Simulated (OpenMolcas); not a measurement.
# Pt⁴⁺ among point charges: CASSCF and CASPT2 levels and susceptibility

How does a field of 6 point charges split the states of Pt⁴⁺, and what χT follows?

The numbers are computed with OpenMolcas 26.06 (state-averaged CASSCF and CASPT2, spin-orbit coupling by RASSI with atomic mean-field integrals), except any that are marked as measured or tabulated.

### Step 1. Starting point

* Species: Pt⁴⁺ (platinum, Z = 78, 74 electrons)
* Basis: ANO-RCC-VDZP [7s6p4d2f], 59 functions
* Scalar Hamiltonian: DKH2, point nucleus
* Inactive shells: 1s 2s 2p 3s 3p 3d 4s 4p 4d 4f 5s 5p
* Active space: 6 electrons in 5 orbitals (5d)
* Some configurations of this space: 5d⁶
* Orbitals: optimised for each spin and parity, averaged over all roots

The outer shells:

5d6
```
5d [↑↓][↑ ][↑ ][↑ ][↑ ]
```

The ion sits among 6 point charges of -1.36 e arranged as an octahedron (Oh), 1.78 Å from the ion.

Each step is its own input file, run in one work folder so that later steps find the files of earlier ones. Only the result sections of each output are shown. Labels, J, g values, rates, χT and fits are worked out afterwards by a script from the matrices that RASSI stores. The input lists half of the charges; inversion (Group=XYZ) makes the rest.

### Step 2. Basis and integrals

a.inp reads:

```
&GATEWAY
Coord
1

Pt 0.0 0.0 0.0
Basis=ANO-RCC-VDZP
Group=XYZ
NoMove
AngMom=0.0 0.0 0.0
AMFI
XField
3 Angstrom 0
1.780000 0.000000 0.000000 -1.360000
0.000000 1.780000 0.000000 -1.360000
0.000000 0.000000 1.780000 -1.360000
&SEWARD
```

Started as:

```sh
OMP_NUM_THREADS=1 MOLCAS_MEM=1689 MOLCAS_PROJECT=a pymolcas a.inp > a.log
```

Log:

```text
Basis set label: PT.ANO-RCC...7S6P4D2F.

      Electronic valence basis set:
      ------------------
      Associated Effective Charge  78.000000 au
      Associated Actual Charge     78.000000 au
      Nuclear Model: Point charge

      Shell  nPrim  nBasis  Cartesian Spherical Contaminant
         s      24       7        X
         p      21       6        X
         d      15       4                 X
         f      11       2                 X
                  Relativistic Douglas-Kroll-Hess integrals:
                    - DKH order of Hamiltonian: 2
                    - DKH order of Properties : 0
                  Atomic mean-field integrals
```

### Step 3. Reference wave functions, quintets of even parity, 5 roots

a.inp reads:

```
&RASSCF
FileOrb=start.orb
Symmetry=1
Spin=5
nActEl=6 0 0
Inactive=15 19
Ras2=5 0
CIRoot=5 5 1
SDav=5
CIMx=300
Iter=120 100
PrWF=0.3
OrbListing=Nothing
MaxOrb=0
>>> COPY $Project.JobIph JOB001
```

start.orb holds the contracted functions of the basis, ordered by shell, or the orbitals of the step before.

Log (excerpt; [...] marks lines left out):

```text
[...]
      Number of active orbitals                  5
[...]
      Spin quantum number                      2.0
[...]
      Active orbitals                            5   0
[...]
      Number of CSFs                             5
      Number of root(s) required                 5
[...]
      Convergence after  8 iterations
[...]
      Natural orbitals and occupation numbers for root  1
      sym 1:   1.000000   1.000000   1.000000   2.000000   1.000000
      Natural orbitals and occupation numbers for root  2
      sym 1:   2.000000   1.000000   1.000000   1.000000   1.000000
      Natural orbitals and occupation numbers for root  3
      sym 1:   1.000000   2.000000   1.000000   1.000000   1.000000
::    RASSCF root number  1 Total energy: -18402.09918028
::    RASSCF root number  2 Total energy: -18402.09918028
::    RASSCF root number  3 Total energy: -18402.09918028
::    RASSCF root number  4 Total energy: -18402.04702514
::    RASSCF root number  5 Total energy: -18402.04702514
```

### Step 4. Reference wave functions, triplets of even parity, 45 roots

a.inp reads:

```
&RASSCF
FileOrb=start.orb
Symmetry=1
Spin=3
nActEl=6 0 0
Inactive=15 19
Ras2=5 0
CIRoot=45 45 1
SDav=45
CIMx=300
Iter=120 100
PrWF=0.3
OrbListing=Nothing
MaxOrb=0
>>> COPY $Project.JobIph JOB002
```

Log (excerpt; [...] marks lines left out):

```text
[...]
      Number of active orbitals                  5
[...]
      Spin quantum number                      1.0
[...]
      Active orbitals                            5   0
[...]
      Number of CSFs                            45
      Number of root(s) required                45
[...]
      Convergence after  7 iterations
[...]
      Natural orbitals and occupation numbers for root  1
      sym 1:   1.822802   1.945443   0.895785   1.153926   0.182045
      Natural orbitals and occupation numbers for root  2
      sym 1:   1.947383   1.325302   0.365678   1.651179   0.710458
      Natural orbitals and occupation numbers for root  3
      sym 1:   1.260456   1.946778   0.296320   1.716103   0.780344
::    RASSCF root number  1 Total energy: -18402.04830038
::    RASSCF root number  2 Total energy: -18402.04830038
::    RASSCF root number  3 Total energy: -18402.04830038
[...]
::    RASSCF root number 27 Total energy: -18401.94164005
::    RASSCF root number 28 Total energy: -18401.94067518
::    RASSCF root number 29 Total energy: -18401.94067518
::    RASSCF root number 30 Total energy: -18401.94067518
```

### Step 5. CASSCF: singlets of even parity, 50 roots

a.inp reads:

```
&RASSCF
FileOrb=start.orb
Symmetry=1
Spin=1
nActEl=6 0 0
Inactive=15 19
Ras2=5 0
CIRoot=50 50 1
SDav=50
CIMx=300
Iter=120 100
PrWF=0.3
OrbListing=Nothing
MaxOrb=0
>>> COPY $Project.JobIph JOB003
```

Started as:

```sh
OMP_NUM_THREADS=1 MOLCAS_MEM=1689 MOLCAS_PROJECT=a pymolcas a.inp > a.log
```

Log (excerpt; [...] marks lines left out):

```text
[...]
      Number of active orbitals                  5
[...]
      Spin quantum number                      0.0
[...]
      Active orbitals                            5   0
[...]
      Number of CSFs                            50
      Number of root(s) required                50
[...]
      Convergence after  7 iterations
[...]
      Natural orbitals and occupation numbers for root  1
      sym 1:   1.961357   1.961357   0.057964   1.961357   0.057964
      Natural orbitals and occupation numbers for root  2
      sym 1:   1.890985   1.972068   0.130507   1.084246   0.922195
      Natural orbitals and occupation numbers for root  3
      sym 1:   1.829030   1.146276   0.190533   1.972242   0.861919
::    RASSCF root number  1 Total energy: -18402.04864784
::    RASSCF root number  2 Total energy: -18402.00928547
::    RASSCF root number  3 Total energy: -18402.00928547
[...]
::    RASSCF root number 27 Total energy: -18401.88695408
::    RASSCF root number 28 Total energy: -18401.88593122
::    RASSCF root number 29 Total energy: -18401.88593122
::    RASSCF root number 30 Total energy: -18401.87495004
```

### Step 6. RASSI: spin-orbit coupling between the states

a.inp reads:

```
&RASSI
NrOfJobIphs=3 5 45 50
1 2 3 4 5
1 2 3 4 5 6 7 8 9 10 11 12 13 14 15 16 17 18 19 20 21 22 23 24 25 26 27
28 29 30 31 32 33 34 35 36 37 38 39 40 41 42 43 44 45
1 2 3 4 5 6 7 8 9 10 11 12 13 14 15 16 17 18 19 20 21 22 23 24 25 26 27
28 29 30 31 32 33 34 35 36 37 38 39 40 41 42 43 44 45 46 47 48 49 50
IphNames
JOB001
JOB002
JOB003
EJob
SpinOrbit
DIPRint=1.0
SOCoupling=1000.0
Subsets=2
Property=9
'ANGMOM' 1 'ANGMOM' 2 'ANGMOM' 3 'MLTPL  1' 1 'MLTPL  1' 2 'MLTPL  1' 3
'AMFI' 1 'AMFI' 2 'AMFI' 3
SOProperty=3
'ANGMOM' 1 'ANGMOM' 2 'ANGMOM' 3
```

Log (excerpt; [...] marks lines left out):

```text
SPIN-FREE ENERGIES:
  (Shifted by EMIN (a.u.) =     -18402.0991802756)
 SF State       Relative EMIN(au)   Rel lowest level(eV)    D:o, cm**(-1)      L_eff
     1             0.0000000000        0.0000000000              0.0000         2.0
     2             0.0000000000        0.0000000000              0.0000         2.0
     3             0.0000000000        0.0000000000              0.0000         2.0
    51             0.0505324349        1.3750576027          11090.5875         4.7
     6             0.0508798913        1.3845123756          11166.8454         3.9
     7             0.0508798913        1.3845123756          11166.8454         3.9
     8             0.0508798913        1.3845123756          11166.8454         3.9
     5             0.0521551308        1.4192134085          11446.7281         2.0
     4             0.0521551308        1.4192134085          11446.7281         2.0
    10             0.0689267871        1.8755934266          15127.6812         4.2
[...]
Eigenvalues of complex Hamiltonian:
   -----------------------------------
  (Shifted by EMIN (a.u.) =     -18402.0991802756)
 SO State       Relative EMIN(au)   Rel lowest level(eV)    D:o, cm**(-1)     J-value
     1            -0.0445351327        0.0000000000              0.0000         3.0
     2            -0.0418907842        0.0719563888            580.3674         2.8
     3            -0.0418907842        0.0719563888            580.3674         3.2
     4            -0.0400220001        0.1228085936            990.5181         3.2
     5            -0.0400220001        0.1228085936            990.5181         3.1
     6            -0.0400220001        0.1228085936            990.5181         3.0
     7            -0.0390177876        0.1501346090           1210.9173         1.7
     8            -0.0390177876        0.1501346090           1210.9173         3.6
     9            -0.0390177876        0.1501346090           1210.9173         3.6
    10            -0.0184609848        0.7095137097           5722.6140         2.2
    11            -0.0184609848        0.7095137098           5722.6140         1.8
[...]
```

These steps: 39 s of run time, 1 thread of AMD EPYC 7R43 (Zen 3), shared host.

Spin-free states, with their symmetry labels:

```csv
state,degeneracy,E (cm-1),free-ion L (%)
5T2,3,0,D (100)
1A1,1,11091,G (52)
3T1,3,11167,H (50)
5E,2,11447,D (100)
3T2,3,15128,H (46)
1T1,3,19730,I (61)
3T1,3,20147,H (69)
3T2,3,21834,G (61)
3E,2,23033,H (46)
3T1,3,23728,P (45)
1T2,3,26971,I (83)
3T2,3,27845,F (59)
3A2,1,29612,F (100)
1E,2,30392,G (72)
1A1,1,31269,I (51)
3T1,3,31513,H (52)
1T2,3,31902,D (42)
3E,2,31995,H (53)
3A1,1,34576,G (100)
1T1,3,34714,G (55)
3T2,3,34788,D (51)
1A2,1,35351,I (83)
1T2,3,38373,I (37)
3T1,3,38558,G (30)
```

With spin-orbit coupling:

| E (cm-1) | Degeneracy | Label | 2S+1 |
| --- | --- | --- | --- |
| 0.0 | 1 | A1 | 5 |
| 580.4 | 2 | E | 5 |
| 990.5 | 3 | T2 | 5 |
| 1211 | 3 | T1 | 5 |
| 5723 | 3 | T2 | 5 |
| 7590 | 3 | T1 | 5 |
| 11947 | 1 | A1 | 5 |
| 13119 | 2 | E | 3 |
| 15005 | 3 | T1 | 3 |
| 15020 | 3 | T2 | 5 |
| 16709 | 2 | E | 3 |
| 17599 | 1 | A1 | 5 |
| 17698 | 1 | A2 | 5 |
| 18591 | 3 | T1 | 5 |
| 20171 | 3 | T2 | 3 |
| 22112 | 2 | E | 3 |
| 22518 | 3 | T1 | 3 |
| 22529 | 1 | A2 | 3 |
| 22854 | 3 | T2 | 3 |
| 24224 | 3 | T2 | 3 |
| 24456 | 3 | T1 | 3 |
| 24542 | 2 | E | 3 |
| 26116 | 3 | T1 | 3 |
| 26414 | 3 | T2 | 3 |

The table of states holds 24 of 43 computed; the rest, higher up, is left out.

Powder χT (cm³ K/mol): 0.01 at 2 K, 0.02 at 5 K, 0.04 at 10 K, 0.08 at 20 K, 0.20 at 50 K, 0.40 at 100 K, 0.61 at 150 K, 0.85 at 200 K, 1.13 at 250 K, 1.45 at 300 K.

Orbitals of the lowest block (energies include the constant potential of the surroundings):

```csv
shell,space,energy (hartree),mean occupation,⟨r²⟩ (bohr²)
1s,inactive,-2889.6740,2.000,0.000375
2s,inactive,-513.0815,2.000,0.00612
2p,inactive,-446.8472,6.000,0.00512
3s,inactive,-122.5822,2.000,0.0398
3p,inactive,-102.8340,6.000,0.0407
3d,inactive,-80.3266,10.000,0.0340
4s,inactive,-27.2316,2.000,0.195
4p,inactive,-20.6041,6.000,0.220
4d,inactive,-12.1764,10.000,0.253
4f,inactive,-2.8174,14.000,0.317
5s,inactive,-3.8442,2.000,1.04
5p,inactive,-1.9679,6.000,1.34
5d,RAS2,,6.000,2.41
```

### Step 7. CASPT2: IPEA 0.25, imaginary shift 0.1 (closed shells correlated: 5s 5p)

a.inp reads:

```
>>> COPY JOB001 $Project.JobIph
&CASPT2
Multistate=5 1 2 3 4 5
NoMult
Frozen=14 16
IPEA=0.25
Imaginary=0.1
MaxIter=60
WThr=0.0 0.3 0.05
PrWF=0.5
NoMix
>>> COPY JOB002 $Project.JobIph
&CASPT2
Multistate=45 1 2 3 4 5 6 7 8 9 10 11 12 13 14 15 16 17 18 19 20 21 22
23 24 25 26 27 28 29 30 31 32 33 34 35 36 37 38 39 40 41 42 43 44 45
NoMult
Frozen=14 16
IPEA=0.25
Imaginary=0.1
MaxIter=60
WThr=0.0 0.3 0.05
PrWF=0.5
NoMix
>>> COPY JOB003 $Project.JobIph
&CASPT2
Multistate=50 1 2 3 4 5 6 7 8 9 10 11 12 13 14 15 16 17 18 19 20 21 22
23 24 25 26 27 28 29 30 31 32 33 34 35 36 37 38 39 40 41 42 43 44 45 46
47 48 49 50
NoMult
Frozen=14 16
IPEA=0.25
Imaginary=0.1
MaxIter=60
WThr=0.0 0.3 0.05
PrWF=0.5
NoMix
```

Log (excerpt; [...] marks lines left out):

```text
[...]
      Active orbitals                            5   0
[...]
      E2 (Variational):          -0.2091684914
      Total energy:          -18402.3083487670
[...]
::    CASPT2 Root  1     Total energy: -18402.30834877
::    CASPT2 Root  2     Total energy: -18402.30834295
[...]
::    CASPT2 Root 27     Total energy: -18402.11135280
::    CASPT2 Root 28     Total energy: -18402.10931260
::    CASPT2 Root 29     Total energy: -18402.10952391
::    CASPT2 Root 30     Total energy: -18402.09932075
```

This run took 11 s in all on 1 thread of AMD EPYC 7R43 (Zen 3), shared host.

SS-CASPT2: lowest energy less the reference's lowest, -0.2092 hartree; reference weights 0.948 to 0.960.

Spin-free states, with their symmetry labels:

```csv
state,degeneracy,E (cm-1),free-ion L (%)
5T2,3,0,D (100)
1A1,1,9816,G (52)
3T1,3,9818,H (50)
5E,2,12007,D (100)
3T2,3,13760,H (46)
1T1,3,18267,I (61)
3T1,3,19149,H (69)
3T2,3,20591,G (61)
3T1,3,21727,P (45)
3E,2,21745,H (46)
1T2,3,25416,I (83)
3T2,3,25476,F (59)
3A2,1,27714,F (100)
1E,2,28522,G (72)
1A1,1,28978,I (51)
1T2,3,29178,D (42)
3T1,3,30700,H (52)
3E,2,31365,H (53)
1T1,3,32567,G (55)
3T2,3,32866,D (51)
3A1,1,33453,G (100)
1A2,1,33919,I (83)
1T2,3,35805,I (37)
3T1,3,36935,G (30)
```

With spin-orbit coupling:

```
E (cm-1)  Degeneracy  Label  2S+1
       0           1     A1     5
     810           2      E     5
    1390           3     T2     5
    1510           3     T1     5
    5740           3     T2     5
    8090           3     T1     5
   11890           1     A1     5
   12980           2      E     3
   14650           3     T1     3
   15250           3     T2     5
   16380           2      E     3
   17780           1     A1     5
   18440           1     A2     5
   19030           3     T1     5
   19960           3     T2     3
   21570           2      E     3
   21810           3     T1     3
   21840           1     A2     3
   22190           3     T2     3
   23500           3     T2     3
   23860           3     T1     3
   23890           2      E     3
   25660           3     T1     3
   25840           3     T2     3
```

Powder χT (cm³ K/mol): 0.01 at 2 K, 0.02 at 5 K, 0.03 at 10 K, 0.06 at 20 K, 0.15 at 50 K, 0.31 at 100 K, 0.47 at 150 K, 0.63 at 200 K, 0.80 at 250 K, 1.00 at 300 K.

### Step 8. The methods side by side

A. CASSCF
B. SS-CASPT2, IPEA 0.25, imaginary shift 0.1 (closed shells correlated: 5s 5p)

```csv
method,ground state,first state of that spin (cm-1),first gap with spin-orbit (cm-1),χT at 300 K
A,5T2,5E 11450,580.4,1.45
B,5T2,5E 12010,805.0,1.00
```

### Step 9. Summary of results

```
                                            quantity                                                                        value
                                              method  SS-CASPT2, IPEA 0.25, imaginary shift 0.1 (closed shells correlated: 5s 5p)
                              spin-free ground state                                              5T2, 3-fold in its orbital part
first state of the same spin within the active space                                                             5E at 12000 cm⁻¹
                                        lowest level                                                                    1-fold A1
                                          next level                                                                   805.0 cm⁻¹
                                         χT at 300 K                                                               1.00 cm³ K/mol
                           effective moment at 300 K                                                                      2.83 μB
```

Cost by method:

```csv
method,time of its own steps,time with the reference
A. CASSCF,39 s,39 s
"B. SS-CASPT2, IPEA 0.25, imaginary shift 0.1, +5s 5p",11 s,50 s
```

Times are of one thread on a shared host.

In words: The spin-free ground state (5T2) comes to 100 % from free-ion D terms and keeps the highest spin of the shell. χT at 300 K is 1.00, against 3.01 cm³ K/mol for the spin alone, so orbital moment, zero-field splitting or mixing of spin states lowers it. An active space of the d shell alone favours high spin; real ions in strong fields can be low spin. CASPT2 does not keep the components of a term degenerate, and the means are used. Point charges leave out covalency, so the field and the spin state can differ from those of real complexes. With metal d orbitals alone active, the gaps between spin states are rough; where two lie within a few thousand cm-1, their order is open. Point charges carry no covalency, so the field is a model and not that of real ligands.
